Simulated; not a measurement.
# VAs (element-swapped structure): how the settings move a single-point run

How sensitive is a single-point run of VAs (element-swapped structure) to its settings? A reference run comes first, then three runs with altered input.

Program: an electronic-structure code. Level of theory: reference: DFT LDA+U, plane waves, PAW, scalar-relativistic, collinear spin. These are calculated values, not measurements.

1 further run of the same task is left out (it didn't finish).

## Step 1: The structure to begin with

It takes space group F-43m (No. 216, cubic). Conventional cell: a = 5.687 Å, b = 5.687 Å, c = 5.687 Å, α = 90.00°, β = 90.00°, γ = 90.00°. V (site symmetry -43m) has 4 As at 2.46 Å as nearest neighbours. As (site symmetry -43m) is surrounded by 4 V at 2.46 Å.

Coordinates:

```xyz
4
Lattice="2.8433 2.8433 0.0000 -2.8433 2.8433 0.0000 0.0000 0.0000 5.6867" Properties=species:S:1:pos:R:3 pbc="T T T"
V     0.0000    0.0000    0.0000
V     0.0000    2.8433    2.8433
As    1.4217    1.4217    1.4217
As   -1.4217    1.4217    4.2650
```

## Step 2: Baseline

The input, input.yaml:

```yaml
crystal:
  lattice:
    - [2.84333928, 2.84333928, 0.0]
    - [-2.84333928, 2.84333928, 0.0]
    - [0.0, 0.0, 5.68667856]
  atoms:
    - { symbol: V, position: [0.0, 0.0, 0.0], spin: 2.1 }
    - { symbol: V, position: [0.5, 0.5, 0.5], spin: 2.2 }
    - { symbol: As, position: [0.5, 0.0, 0.25], spin: -0.3 }
    - { symbol: As, position: [0.0, 0.5, 0.75], spin: -0.3 }
kpoints:
  mp_grid: { grid: [5, 5, 3], shift: [0, 0, 0] }
magnetization:
  spin_polarized: true
scf:
  occupations: { method: fermi_dirac, width: 0.0233 }
hamiltonian:
  pseudopotentials: { kind: paw }
  xc: lda
  hubbard:
    projectors: all-electron-ortho-atomic
    sites: [{ species: V, l: d, u_eff: 5.74 }]
basis:
  ecutwfc: 420
output:
  forces: true
  stress: true
  eigenvalues: true
  write_density: true
  write_potential: true
  elf: true
  volumetric_format: npy
```

Started as:

```sh
dft run input.yaml --threads 1 --pin off --max-ram 2560MiB --backend cpu --events-out ev --progress --plain --runs-dir out
```

## Step 3: Changed: symmetry.detect false, pseudopotentials.source jth, ecutwfc 350 eV

input.yaml, as its differences from that of step 2:

```diff
@@ -10,2 +10,3 @@
     - { symbol: As, position: [0.0, 0.5, 0.75], spin: -0.3 }
+  symmetry: { detect: false }
 kpoints:
@@ -17,3 +18,3 @@
 hamiltonian:
-  pseudopotentials: { kind: paw }
+  pseudopotentials: { kind: paw, source: jth }
   xc: lda
@@ -23,3 +24,3 @@
 basis:
-  ecutwfc: 420
+  ecutwfc: "350 eV"
 output:
@@ -28,5 +29 @@
   eigenvalues: true
-  write_density: true
-  write_potential: true
-  elf: true
-  volumetric_format: npy
```

## Step 4: A further run, with the input changed

input.yaml, as its differences from that of step 2:

```diff
@@ -16,2 +16,4 @@
   occupations: { method: fermi_dirac, width: 0.0233 }
+  n_extra_bands: 1
+  algorithm: direct_min
 hamiltonian:
@@ -28,5 +30 @@
   eigenvalues: true
-  write_density: true
-  write_potential: true
-  elf: true
-  volumetric_format: npy
```

## Step 6: Changing settings: n_extra_bands 16

input.yaml, as its differences from that of step 2:

```diff
@@ -16,2 +16,3 @@
   occupations: { method: fermi_dirac, width: 0.0233 }
+  n_extra_bands: 16
 hamiltonian:
```

(Steps that only read results are left out.)

What does the calculation give? Wanted: for each run, ending; energy change; pressure; abs. moment; force.

The runs gave:

| run | ending | energy change | pressure (GPa) | abs. moment (μB) | force (eV/Å) | cycles | time |
| --- | --- | --- | --- | --- | --- | --- | --- |
| reference | converged | 0 | 5.1 | 5.92 | 0.41 | 37 | 3.8 min |
| 1: symmetry.detect false, pseudopotentials.source jth, ecutwfc 350 eV | converged | not comparable | 5.4 | 5.91 | 0.41 | 40 | 4 min |
| 2: n_extra_bands 1, scf.algorithm direct_min | refused | - | - | - | - | - | 0.27 s |
| 3: n_extra_bands 16 | converged | 0.0 meV/atom | 5.1 | 5.92 | 0.41 | 40 | 5 min |

Times don't compare one to one where runs were asked for different outputs or read a saved state (see the inputs); cycles may leave out searches for a lower state.

Residual by cycle in the longest SCF loop of each run; runs are numbered as in the table. The quantity is the density residual dr2, in eV.

| cycle | reference | run 1 | run 3 |
| --- | --- | --- | --- |
| 1 | 2.53 | 2 | 2.54 |
| 3 | 0.677 | 0.652 | 0.659 |
| 6 | 0.0911 | 0.0866 | 0.0683 |
| 8 | 0.00701 | 0.0063 | 0.00756 |
| 11 | 0.0157 | 0.0202 | 0.0117 |
| 13 | 0.00496 | 0.0847 | 0.0181 |
| 16 | 6.9e-5 | 0.29 | 6.9e-5 |
| 18 | 6.2e-5 | 0.0201 | 1.2e-5 |
| 21 | 5.3e-7 | 5.3e-4 | 3.2e-7 |
| 23 | 1.8e-9 | 1.1e-5 | 3.4e-8 |
| 26 | - | 9.2e-7 | - |
| 28 | - | 6.7e-9 | - |

What this shows: «n_extra_bands 16» leaves the energy as it was. Run 1 ran under the cutoff that the potentials recommend, as the log warns, so basis error is mixed into its values. 1 of the 3 altered inputs did not end normally.

The reference has limits of its own: its magnetic state comes from one start and may not be the lowest; the structure is made up and not relaxed.

Timing: 4 of the runs behind this (inputs of 4 atoms; 1 unconverged or failed) lasted 3.8 to 8.7 min of wall time each, on one thread of Intel Xeon Platinum 8259CL (Skylake/Cascade Lake). The hosts were shared, so the times are rough. The program was a development build.
